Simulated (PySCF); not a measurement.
**C2H9BN2 (SMILES CN(C)BN): levels of theory compared**

Wanted: a comparison of 6 runs (HF/STO-3G, HF/3-21G, B3LYP/6-31G*, B2PLYP/def2-SVP, wB97M-V/def2-SVP, SCS-MP2/def2-SVP) of C2H9BN2. 

The results are computed with PySCF 2.14.0.

2 further runs of the same task are left out: 2 set aside as unsound or not needed.

**1. The structure to begin with**

C2H9BN2 has 14 atoms, charge 0, and is taken as a singlet. As SMILES, `CN(C)BN`. The coordinates come from a PBE0-D4/def2-TZVP relaxation. This is one conformer, not always the lowest.

Bond lengths: C1–N2 1.437 Å, N2–C3 1.439 Å, N2–B4 1.411 Å, B4–N5 1.411 Å, C1–H6 1.090 Å, C1–H7 1.098 Å, C1–H8 1.098 Å, C3–H9 1.089 Å, C3–H10 1.099 Å, C3–H11 1.099 Å, B4–H12 1.200 Å, N5–H13 1.004 Å, N5–H14 1.003 Å. Some angles: C1–N2–C3 113.2°, C1–N2–B4 124.8°, C3–N2–B4 122.0°, N2–B4–N5 124.4°, N2–C1–H6 111.4°, N2–C1–H7 111.4°, N2–C1–H8 111.3°, N2–C3–H9 109.9°, N2–C3–H10 111.4°, N2–C3–H11 111.5°.

**2. The energy at HF/STO-3G (run 1)**

File calc.py:

```python
# CN(C)BN
from pyscf import gto

mol = gto.M(
    atom='''
C     -0.733400    -0.282100     1.173700
N      0.201100    -0.223900     0.083300
C      1.265900    -1.185000     0.197100
B      0.111700     0.666800    -1.007300
N     -0.912200     1.623900    -1.173400
H     -1.518800     0.465500     1.064000
H     -1.216900    -1.266300     1.235000
H     -0.235500    -0.101400     2.135700
H      1.940800    -1.093500    -0.653100
H      1.846700    -1.033200     1.117100
H      0.878700    -2.212800     0.221400
H      0.963800     0.607100    -1.850400
H     -1.680800     1.772200    -0.544900
H     -0.924300     2.233400    -1.969300
''',
    verbose=4,
    basis='sto-3g',
    charge=0,
    max_memory=1860,
)

mf = mol.RHF()
mf.conv_tol = 1e-10
mf.kernel()
if not mf.converged:
    mf = mf.newton().run(mf.mo_coeff, mf.mo_occ)

etot = mf.e_tot
print('E = %.10f Eh' % etot)
```

Launch:

```sh
$ OMP_NUM_THREADS=1 python calc.py
```

Output:

```text
PySCF version 2.14.0

[... 66 lines left out ...]
converged SCF energy = -211.985309522531
E = -211.9853095225 Eh
```

It took 0.97 s on 1 thread of AMD EPYC 7R43 (Zen 3), shared host; peak memory 0.11 GiB.

**3. A single-point energy at HF/3-21G (run 2)**

File calc.py:

```python
from pyscf import gto, scf

mol = gto.M(
    atom='''
C     -1.385925    -0.533092     2.217972
N      0.380024    -0.423110     0.157414
C      2.392204    -2.239325     0.372465
B      0.211082     1.260069    -1.903521
N     -1.723808     3.068726    -2.217405
H     -2.870116     0.879668     2.010669
H     -2.299608    -2.392960     2.333812
H     -0.445031    -0.191618     4.035888
H      3.667580    -2.066416    -1.234180
H      3.489757    -1.952465     2.111013
H      1.660502    -4.181586     0.418385
H      1.821318     1.147253    -3.496749
H     -3.176252     3.348973    -1.029712
H     -1.746674     4.220514    -3.721438
''',
    max_memory=1860,
    verbose=3,
    basis='3-21g',
    unit='bohr',
)

hf = scf.RHF(mol)
hf.conv_tol = 1e-10
hf.kernel()
if not hf.converged:
    hf = hf.newton().run(hf.mo_coeff, hf.mo_occ)

etot = hf.e_tot
print('E(%s) = %.9f' % ('HF', etot))
```

Launch:

```sh
$ OMP_NUM_THREADS=1 python calc.py
```

Output:

```text
converged SCF energy = -213.447008787813
E(HF) = -213.447008788
```

Wall time 0.97 s (1 thread of AMD EPYC 7R43 (Zen 3), shared host); peak memory 0.11 GiB.

Runs 3 to 5 aren't shown in full; the table further down has their settings and results.

**4. The energy at SCS-MP2/def2-SVP (run 6)**

File run.py:

```python
# CN(C)BN
from pyscf import gto, scf, mp

system = gto.Mole()
system.atom = '''
C   -0.733400  -0.282100   1.173700
N    0.201100  -0.223900   0.083300
C    1.265900  -1.185000   0.197100
B    0.111700   0.666800  -1.007300
N   -0.912200   1.623900  -1.173400
H   -1.518800   0.465500   1.064000
H   -1.216900  -1.266300   1.235000
H   -0.235500  -0.101400   2.135700
H    1.940800  -1.093500  -0.653100
H    1.846700  -1.033200   1.117100
H    0.878700  -2.212800   0.221400
H    0.963800   0.607100  -1.850400
H   -1.680800   1.772200  -0.544900
H   -0.924300   2.233400  -1.969300
'''
system.verbose = 3
system.basis = 'def2-svp'
system.max_memory = 1860
system.build()

hf = scf.RHF(system)
hf.conv_tol = 1e-10
hf.kernel()
if not hf.converged:
    hf = hf.newton().run(hf.mo_coeff, hf.mo_occ)

pt = mp.MP2(hf, frozen=5).run()
e_final = hf.e_tot + 1.2 * pt.e_corr_os + pt.e_corr_ss / 3
print(f'total energy: {e_final:.8f} hartree')
```

Launch:

```sh
$ OMP_NUM_THREADS=1 python run.py
```

Output:

```text
converged SCF energy = -214.472555499409
E(RMP2) = -215.188224593791  E_corr = -0.715669094382309
E(SCS-RMP2) = -215.186554738989  E_corr = -0.713999239580397
total energy: -215.18655474 hartree
```

Wall time 3.9 s (1 thread of AMD EPYC 7R43 (Zen 3), shared host); peak memory 0.36 GiB.

**5. The series**

```
run                               level  integration grid  frozen core orbitals  energy (Eh)  dipole moment (D) of the reference  HOMO energy (eV)  LUMO energy (eV)  wall time
  1                           HF/STO-3G                 –                     –  -211.985310                                1.04             -7.36             10.68     0.97 s
  2                            HF/3-21G                 –                     –  -213.447009                                1.31             -9.07              6.59     0.97 s
  3  B3LYP/6-31G* (spherical functions)                 5                     –  -216.050837                                1.31             -5.65              2.28       19 s
  4                     B2PLYP/def2-SVP                 5                     5  -215.647786                                1.28             -7.23              2.84       23 s
  5                    wB97M-V/def2-SVP                 5                     –  -215.776477                                1.34             -8.33              3.49    3.1 min
  6                    SCS-MP2/def2-SVP                 –                     5  -215.186555                                1.21             -9.33              4.82      3.9 s
```

**6. Outcome**

| quantity | value |
| --- | --- |
| run 6: total energy | -215.18655 Eh |
| run 6: dipole moment (Hartree–Fock density) | 1.21 D |
| run 6: HOMO energy (Hartree–Fock orbitals) | -9.33 eV |
| run 6: LUMO energy (Hartree–Fock orbitals) | 4.82 eV |
| run 6: HOMO–LUMO gap (Hartree–Fock orbitals) | 14.15 eV |
| run 6: correlation energy (5 core orbitals frozen) | -714.0 mEh |

In words: Over runs 1, 2, 3, 4, 5 the dipole moment (its size) runs from 1.04 D (HF/STO-3G) to 1.34 D (wB97M-V/def2-SVP). The two ends differ in method and basis. Over runs 1, 2, 3, 4, 5 the HOMO–LUMO gap runs from 7.92 eV (B3LYP/6-31G*) to 18.04 eV (HF/STO-3G). Totals of different functionals can't be ranked against each other. In run 1 the basis is minimal, so the values are rough. All runs together took 3.9 min, the longest 3.1 min.
